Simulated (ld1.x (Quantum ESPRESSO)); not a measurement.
# An RRKJ potential for cerium, from input to tests, part 2 of 2

Aim: build the potential from the settings below, then test how well it stands in for the atom: other configurations, scattering, ghost states and the plane-wave cutoff that it needs.

ld1.x (Quantum ESPRESSO) 7.5; PBE, scalar-relativistic. Step numbers count through all parts.

**3. Transferability test**

Input file Ce.test.in:

```
 &input
   title='Ce', zed=58., rel=1, dft='PBE', iswitch=2,
   config='[Xe] 4f1 5d1 6s2 6p0'
 /
 &test
   file_pseudo='Ce.UPF', nconf=8,
   configts(1)='4f1 5d1 6s2 6p0',
   configts(2)='4f1 5d1 6s1 6p0',
   configts(3)='4f1 5d1 6s0 6p0',
   configts(4)='4f1 5d0 6s0 6p0',
   configts(5)='4f1 5d1 6s1.5 6p0',
   configts(6)='4f2 5d0 6s1 6p0',
   configts(7)='4f1 5d1 6s0 6p1',
   configts(8)='4f1 5d0 6s2 6p1'
 /
```

Command:

```sh
$ ld1.x < Ce.test.in > Ce.test.out
```

Ce.test.out, the pseudopotential blocks, each with the warnings that came before it:

```text
     ---------------------- Testing the pseudopotential ----------------------

     Ce
     scalar relativistic calculation

     atomic number is 58.00   valence charge is  4.00
     dft =PBE   lsd =0 sic =0 latt =0  beta=0.20 tr2=1.0E-14
     mesh =1255 r(mesh) = 100.94310 xmin = -7.00 dx = 0.01250

     n l     nl             e AE (Ry)        e PS (Ry)    De AE-PS (Ry)
     4 3     4F   1( 1.00)       -0.39554       -0.39554        0.00000
     3 2     5D   1( 1.00)       -0.22482       -0.22482        0.00000
     1 0     6S   1( 2.00)       -0.27522       -0.27522       -0.00000
     2 1     6P   1( 0.00)       -0.09909       -0.09909       -0.00000

     eps = 1.3E-15  iter = 12

     Etot =  -17720.920199 Ry,   -8860.460100 Ha, -241105.402089 eV
     Etotps =   -17.726207 Ry,      -8.863104 Ha,    -241.177333 eV

     Ekin =      19.507737 Ry,       9.753869 Ha,     265.416288 eV
     Encl =      -8.098533 Ry,      -4.049267 Ha,    -110.186160 eV
     Ehrt =       4.723517 Ry,       2.361759 Ha,      64.266724 eV
     Ecxc =     -15.072462 Ry,      -7.536231 Ha,    -205.071288 eV
     (Ecc =     -12.039707 Ry,      -6.019854 Ha,    -163.808565 eV)
     Epseu=     -18.786466 Ry,      -9.393233 Ha,    -255.602898 eV

     ---------------------- End of pseudopotential test ----------------------

     ---------------------- Testing the pseudopotential ----------------------

     Ce
     scalar relativistic calculation

     atomic number is 58.00   valence charge is  4.00
     dft =PBE   lsd =0 sic =0 latt =0  beta=0.20 tr2=1.0E-14
     mesh =1255 r(mesh) = 100.94310 xmin = -7.00 dx = 0.01250

     n l     nl             e AE (Ry)        e PS (Ry)    De AE-PS (Ry)
     4 3     4F   1( 1.00)       -0.82941       -0.82633       -0.00307
     3 2     5D   1( 1.00)       -0.62936       -0.62884       -0.00052
     1 0     6S   1( 1.00)       -0.62399       -0.62443        0.00044
     2 1     6P   1( 0.00)       -0.40113       -0.40111       -0.00002

     eps = 3.7E-15  iter = 12

     Etot =  -17720.474066 Ry,   -8860.237033 Ha, -241099.332135 eV
     Etotps =   -17.279974 Ry,      -8.639987 Ha,    -235.106027 eV
     dEtot_ae =       0.446133 Ry
     dEtot_ps =       0.446233 Ry,   Delta E=      -0.000099 Ry

     Ekin =      19.577184 Ry,       9.788592 Ha,     266.361164 eV
     Encl =      -6.307050 Ry,      -3.153525 Ha,     -85.811792 eV
     Ehrt =       3.284785 Ry,       1.642392 Ha,      44.691772 eV
     Ecxc =     -14.796041 Ry,      -7.398021 Ha,    -201.310399 eV
     (Ecc =     -12.039707 Ry,      -6.019854 Ha,    -163.808565 eV)
     Epseu=     -19.038852 Ry,      -9.519426 Ha,    -259.036772 eV

     ---------------------- End of pseudopotential test ----------------------

     ---------------------- Testing the pseudopotential ----------------------

     Ce
     scalar relativistic calculation

     atomic number is 58.00   valence charge is  4.00
     dft =PBE   lsd =0 sic =0 latt =0  beta=0.20 tr2=1.0E-14
     mesh =1255 r(mesh) = 100.94310 xmin = -7.00 dx = 0.01250

     n l     nl             e AE (Ry)        e PS (Ry)    De AE-PS (Ry)
     4 3     4F   1( 1.00)       -1.33614       -1.35799        0.02185  !
     3 2     5D   1( 1.00)       -1.09179       -1.10162        0.00984  !
     1 0     6S   1( 0.00)       -1.01157       -1.02190        0.01033  !
     2 1     6P   1( 0.00)       -0.74086       -0.74520        0.00434

     eps = 8.2E-15  iter =  8

     Etot =  -17719.659619 Ry,   -8859.829810 Ha, -241088.251027 eV
     Etotps =   -16.461615 Ry,      -8.230808 Ha,    -223.971688 eV
     dEtot_ae =       1.260580 Ry
     dEtot_ps =       1.264592 Ry,   Delta E=      -0.004012 Ry

     Ekin =      19.632907 Ry,       9.816453 Ha,     267.119307 eV
     Encl =      -4.301591 Ry,      -2.150796 Ha,     -58.526133 eV
     Ehrt =       2.028892 Ry,       1.014446 Ha,      27.604486 eV
     Ecxc =     -14.460710 Ry,      -7.230355 Ha,    -196.747984 eV
     (Ecc =     -12.039707 Ry,      -6.019854 Ha,    -163.808565 eV)
     Epseu=     -19.361113 Ry,      -9.680557 Ha,    -263.421365 eV

     ---------------------- End of pseudopotential test ----------------------

     Warning: n=4, l=3 expected 0 nodes, found 1
     ---------------------- Testing the pseudopotential ----------------------

     Ce
     scalar relativistic calculation

     atomic number is 58.00   valence charge is  4.00
     dft =PBE   lsd =0 sic =0 latt =0  beta=0.20 tr2=1.0E-14
     mesh =1255 r(mesh) = 100.94310 xmin = -7.00 dx = 0.01250

     n l     nl             e AE (Ry)        e PS (Ry)    De AE-PS (Ry)
     4 3     4F   1( 1.00)       -2.10539       -2.20697        0.10158  !
     3 2     5D   1( 0.00)       -1.73911       -1.78227        0.04316  !
     1 0     6S   1( 0.00)       -1.51986       -1.59372        0.07386  !
     2 1     6P   1( 0.00)       -1.18253       -1.20543        0.02290  !

     eps = 9.8E-19  iter =  7

     Etot =  -17718.250004 Ry,   -8859.125002 Ha, -241069.072228 eV
     Etotps =   -15.026562 Ry,      -7.513281 Ha,    -204.446795 eV
     dEtot_ae =       2.670196 Ry
     dEtot_ps =       2.699645 Ry,   Delta E=      -0.029449 Ry

     Ekin =      18.056070 Ry,       9.028035 Ha,     245.665347 eV
     Encl =      -2.831346 Ry,      -1.415673 Ha,     -38.522421 eV
     Ehrt =       0.819446 Ry,       0.409723 Ha,      11.149129 eV
     Ecxc =     -13.700189 Ry,      -6.850094 Ha,    -186.400564 eV
     (Ecc =     -12.039707 Ry,      -6.019854 Ha,    -163.808565 eV)
     Epseu=     -17.370544 Ry,      -8.685272 Ha,    -236.338286 eV

     ---------------------- End of pseudopotential test ----------------------

     ---------------------- Testing the pseudopotential ----------------------

     Ce
     scalar relativistic calculation

     atomic number is 58.00   valence charge is  4.00
     dft =PBE   lsd =0 sic =0 latt =0  beta=0.20 tr2=1.0E-14
     mesh =1255 r(mesh) = 100.94310 xmin = -7.00 dx = 0.01250

     n l     nl             e AE (Ry)        e PS (Ry)    De AE-PS (Ry)
     4 3     4F   1( 1.00)       -0.60249       -0.59974       -0.00274
     3 2     5D   1( 1.00)       -0.41909       -0.41844       -0.00065
     1 0     6S   1( 1.50)       -0.44456       -0.44446       -0.00010
     2 1     6P   1( 0.00)       -0.24457       -0.24447       -0.00010

     eps = 1.9E-15  iter = 10

     Etot =  -17720.740769 Ry,   -8860.370385 Ha, -241102.960819 eV
     Etotps =   -17.546768 Ry,      -8.773384 Ha,    -238.735944 eV
     dEtot_ae =       0.179430 Ry
     dEtot_ps =       0.179439 Ry,   Delta E=      -0.000009 Ry

     Ekin =      19.545608 Ry,       9.772804 Ha,     265.931542 eV
     Encl =      -7.234822 Ry,      -3.617411 Ha,     -98.434774 eV
     Ehrt =       3.987263 Ry,       1.993632 Ha,      54.249480 eV
     Ecxc =     -14.939897 Ry,      -7.469949 Ha,    -203.267656 eV
     (Ecc =     -12.039707 Ry,      -6.019854 Ha,    -163.808565 eV)
     Epseu=     -18.904920 Ry,      -9.452460 Ha,    -257.214536 eV

     ---------------------- End of pseudopotential test ----------------------

     ---------------------- Testing the pseudopotential ----------------------

     Ce
     scalar relativistic calculation

     atomic number is 58.00   valence charge is  4.00
     dft =PBE   lsd =0 sic =0 latt =0  beta=0.20 tr2=1.0E-14
     mesh =1255 r(mesh) = 100.94310 xmin = -7.00 dx = 0.01250

     n l     nl             e AE (Ry)        e PS (Ry)    De AE-PS (Ry)
     4 3     4F   1( 2.00)       -0.46023       -0.32249       -0.13774  !
     3 2     5D   1( 0.00)       -0.53968       -0.51931       -0.02037  !
     1 0     6S   1( 1.00)       -0.58463       -0.58855        0.00391
     2 1     6P   1( 0.00)       -0.37870       -0.38991        0.01121  !

     eps = 1.4E-15  iter = 12

     Etot =  -17720.528850 Ry,   -8860.264425 Ha, -241100.077515 eV
     Etotps =   -17.270805 Ry,      -8.635402 Ha,    -234.981268 eV
     dEtot_ae =       0.391349 Ry
     dEtot_ps =       0.455402 Ry,   Delta E=      -0.064053 Ry

     Ekin =      32.626278 Ry,      16.313139 Ha,     443.903124 eV
     Encl =      -7.306865 Ry,      -3.653432 Ha,     -99.414957 eV
     Ehrt =       4.161482 Ry,       2.080741 Ha,      56.619849 eV
     Ecxc =     -15.496012 Ry,      -7.748006 Ha,    -210.833988 eV
     (Ecc =     -12.039707 Ry,      -6.019854 Ha,    -163.808565 eV)
     Epseu=     -31.255688 Ry,     -15.627844 Ha,    -425.255296 eV

     ---------------------- End of pseudopotential test ----------------------

     ---------------------- Testing the pseudopotential ----------------------

     Ce
     scalar relativistic calculation

     atomic number is 58.00   valence charge is  4.00
     dft =PBE   lsd =0 sic =0 latt =0  beta=0.20 tr2=1.0E-14
     mesh =1255 r(mesh) = 100.94310 xmin = -7.00 dx = 0.01250

     n l     nl             e AE (Ry)        e PS (Ry)    De AE-PS (Ry)
     4 3     4F   1( 1.00)       -0.90844       -0.93482        0.02638  !
     3 2     5D   1( 1.00)       -0.69102       -0.69915        0.00813  !
     1 0     6S   1( 0.00)       -0.66764       -0.67175        0.00411
     2 1     6P   1( 1.00)       -0.44238       -0.44227       -0.00012

     eps = 9.2E-15  iter = 11

     Etot =  -17720.249884 Ry,   -8860.124942 Ha, -241096.281981 eV
     Etotps =   -17.053639 Ry,      -8.526819 Ha,    -232.026572 eV
     dEtot_ae =       0.670316 Ry
     dEtot_ps =       0.672568 Ry,   Delta E=      -0.002253 Ry

     Ekin =      19.738941 Ry,       9.869470 Ha,     268.561974 eV
     Encl =      -6.015467 Ry,      -3.007734 Ha,     -81.844604 eV
     Ehrt =       3.053884 Ry,       1.526942 Ha,      41.550205 eV
     Ecxc =     -14.681258 Ry,      -7.340629 Ha,    -199.748685 eV
     (Ecc =     -12.039707 Ry,      -6.019854 Ha,    -163.808565 eV)
     Epseu=     -19.149738 Ry,      -9.574869 Ha,    -260.545462 eV

     ---------------------- End of pseudopotential test ----------------------

     ---------------------- Testing the pseudopotential ----------------------

     Ce
     scalar relativistic calculation

     atomic number is 58.00   valence charge is  4.00
     dft =PBE   lsd =0 sic =0 latt =0  beta=0.20 tr2=1.0E-14
     mesh =1255 r(mesh) = 100.94310 xmin = -7.00 dx = 0.01250

     n l     nl             e AE (Ry)        e PS (Ry)    De AE-PS (Ry)
     4 3     4F   1( 1.00)       -0.62029       -0.64703        0.02673  !
     3 2     5D   1( 0.00)       -0.37324       -0.38065        0.00741  !
     1 0     6S   1( 2.00)       -0.36496       -0.36585        0.00089
     2 1     6P   1( 1.00)       -0.16014       -0.15639       -0.00375

     eps = 4.8E-15  iter = 11

     Etot =  -17720.751520 Ry,   -8860.375760 Ha, -241103.107094 eV
     Etotps =   -17.552203 Ry,      -8.776102 Ha,    -238.809889 eV
     dEtot_ae =       0.168679 Ry
     dEtot_ps =       0.174004 Ry,   Delta E=      -0.005325 Ry

     Ekin =      18.434445 Ry,       9.217222 Ha,     250.813399 eV
     Encl =      -8.284324 Ry,      -4.142162 Ha,    -112.713974 eV
     Ehrt =       4.200883 Ry,       2.100442 Ha,      57.155930 eV
     Ecxc =     -14.772559 Ry,      -7.386280 Ha,    -200.990911 eV
     (Ecc =     -12.039707 Ry,      -6.019854 Ha,    -163.808565 eV)
     Epseu=     -17.130648 Ry,      -8.565324 Ha,    -233.074334 eV

     ---------------------- End of pseudopotential test ----------------------
```

The tests as a table, with energies relative to 4f1 5d1 6s2 6p0. A star marks tests that logged a warning.

| valence configuration | charge | ΔE all-electron (eV) | error AE − PS (meV) |
| --- | --- | --- | --- |
| 4f1 5d1 6s1 6p0 | +1 | 6.070 | -1.3 |
| 4f1 5d1 6s0 6p0 | +2 | 17.151 | -55 |
| 4f1 5d0 6s0 6p0 * | +3 | 36.330 | -401 |
| 4f1 5d1 6s1.5 6p0 | +0.5 | 2.441 | -0.1 |
| 4f2 5d0 6s1 6p0 | +1 | 5.325 | -871 |
| 4f1 5d1 6s0 6p1 | +1 | 9.120 | -31 |
| 4f1 5d0 6s2 6p1 | 0 | 2.295 | -72 |

**4. Does it scatter like the atom?**

Taken from the files of the generation run. The phase is arctan(r·u′/u) with u = r·R, unwrapped, with energies in Ry. A pole is an energy at which the radial function vanishes at the test radius. The pseudo phase is shifted by a multiple of π to meet the all-electron one at the reference energy. Levels narrower than the energy grid can be missing from the poles. The last column is the largest difference on the grid between −1 and +1 Ry.

| channel | radius (bohr) | reference (Ry) | poles AE | poles PS | window around the reference with phases within 0.05 rad (Ry) | largest difference near zero (rad) |
| --- | --- | --- | --- | --- | --- | --- |
| s | 4.35 | -0.28 | 0.39, 3.65 | 0.28, 1.04, 4.37 | below 0.3 | 2.936 |
| p | 4.35 | -0.10 | -1.69, 1.00, 4.45 | 0.91, 3.48 | -1.6 to 1.5 | 0.022 |
| d | 4.35 | -0.22 | -0.06, 2.19 | -0.06, 2.55 | below 0.5 | 0.400 |
| f | 4.35 | -0.40 | -0.38, 1.49, 4.05 | -0.38, 2.18 | below 0.2 | 0.667 |

Phases (rad) along the scan:

| E (Ry) | s AE | s PS | p AE | p PS |
| --- | --- | --- | --- | --- |
| -2.00 | 1.383 | 1.382 | 1.382 | -1.748 |
| -1.52 | 1.342 | 1.340 | -1.758 | -1.779 |
| -1.04 | 1.255 | 1.251 | -1.827 | -1.835 |
| -0.56 | 0.879 | 0.871 | -1.963 | -1.968 |
| -0.08 | -1.238 | -1.246 | -2.741 | -2.741 |
| 0.40 | -1.573 | -1.654 | -4.439 | -4.456 |
| 0.88 | -1.703 | -4.639 | -4.681 | -4.703 |
| 1.36 | -1.899 | -4.797 | -4.788 | -4.829 |
| 1.84 | -3.234 | -4.927 | -4.908 | -5.040 |
| 2.32 | -4.442 | -5.389 | -5.313 | -6.819 |
| 2.80 | -4.608 | -7.380 | -7.356 | -7.666 |
| 3.28 | -4.677 | -7.698 | -7.696 | -7.810 |
| 3.76 | -4.722 | -7.790 | -7.787 | -7.933 |
| 4.24 | -4.763 | -7.842 | -7.837 | -10.106 |
| 4.72 | -4.814 | -7.887 | -7.875 | -10.880 |

**5. Cutoff and ghost test in a Bessel basis**

A separate test, outside the generator: the pseudo-atom's Hamiltonian at the reference potential is diagonalised in spherical Bessel functions j_l(qr) that vanish at 20 bohr, with q² up to the cutoff.

All-electron valence levels (Ry): 6p -0.0991, 5d -0.2248, 4f -0.3955, 6s -0.2752. The lowest levels of each channel (Ry) by cutoff; the last column sums, over occupied levels, occupation times the distance from the level at 400 Ry. A positive value at high cutoff is not a bound level.

| cutoff (Ry) | p #1 | d #1 | f #1 | s #1 | Σ f·Δε (mRy) |
| --- | --- | --- | --- | --- | --- |
| 8 | -0.0990 | -0.2045 | 0.0905 | -0.2725 | 512.0 |
| 18 | -0.0991 | -0.2248 | 0.0905 | -0.2748 | 486.9 |
| 40 | -0.0991 | -0.2248 | 0.0905 | -0.2752 | 486.2 |
| 60 | -0.0991 | -0.2248 | 0.0903 | -0.2752 | 485.9 |
| 100 | -0.0991 | -0.2248 | -0.3930 | -0.2752 | 2.6 |
| 110 | -0.0991 | -0.2248 | -0.3943 | -0.2752 | 1.2 |
| 140 | -0.0991 | -0.2248 | -0.3952 | -0.2752 | 0.4 |
| 180 | -0.0991 | -0.2248 | -0.3955 | -0.2752 | 0.1 |
| 400 | -0.0991 | -0.2248 | -0.3956 | -0.2752 | 0.0 |

The sum stays within 10 mRy from 100 Ry and within 1 mRy from 140 Ry. The sum leaves out empty levels, which can need more. Ghost test: no level below the all-electron spectrum of its channel (p, d, f, s tested).

**6. What came out**

This closing draws on all 2 parts.

| quantity | value |
| --- | --- |
| cutoffs for 10 and 1 mRy, occupied levels | 100 Ry and 140 Ry |
| bound ghosts | none found |
| largest test error (AE − PS) | -871 meV, for 4f2 5d0 6s1 6p0 |
| largest phase difference near zero energy, channels read | 2.936 rad |

What this shows: The worst unpolarised test, 4f2 5d0 6s1 6p0, is off by 871 meV on 5.3 eV; by total energies transferability rates as poor. The potential is hard: the looser tolerance needs 100 Ry. The slowest occupied level is 4f: taken alone it needs 140 Ry to come within 1 mRy, against 15 Ry for 6s. No bound ghost shows below the valence levels. Of the channels read, s scatters worst near zero energy, by up to 2.94 rad. A step near π is an extra or missing state, not a misfit of shape. The pseudo curves have a pole with no partner nearby in the atom's: s at 1.04 Ry. At positive energy that is a spurious or a displaced resonance.

The calculation behind this took 1.6 s of wall time on one thread of Arm Neoverse V2. The machine was shared with other jobs.
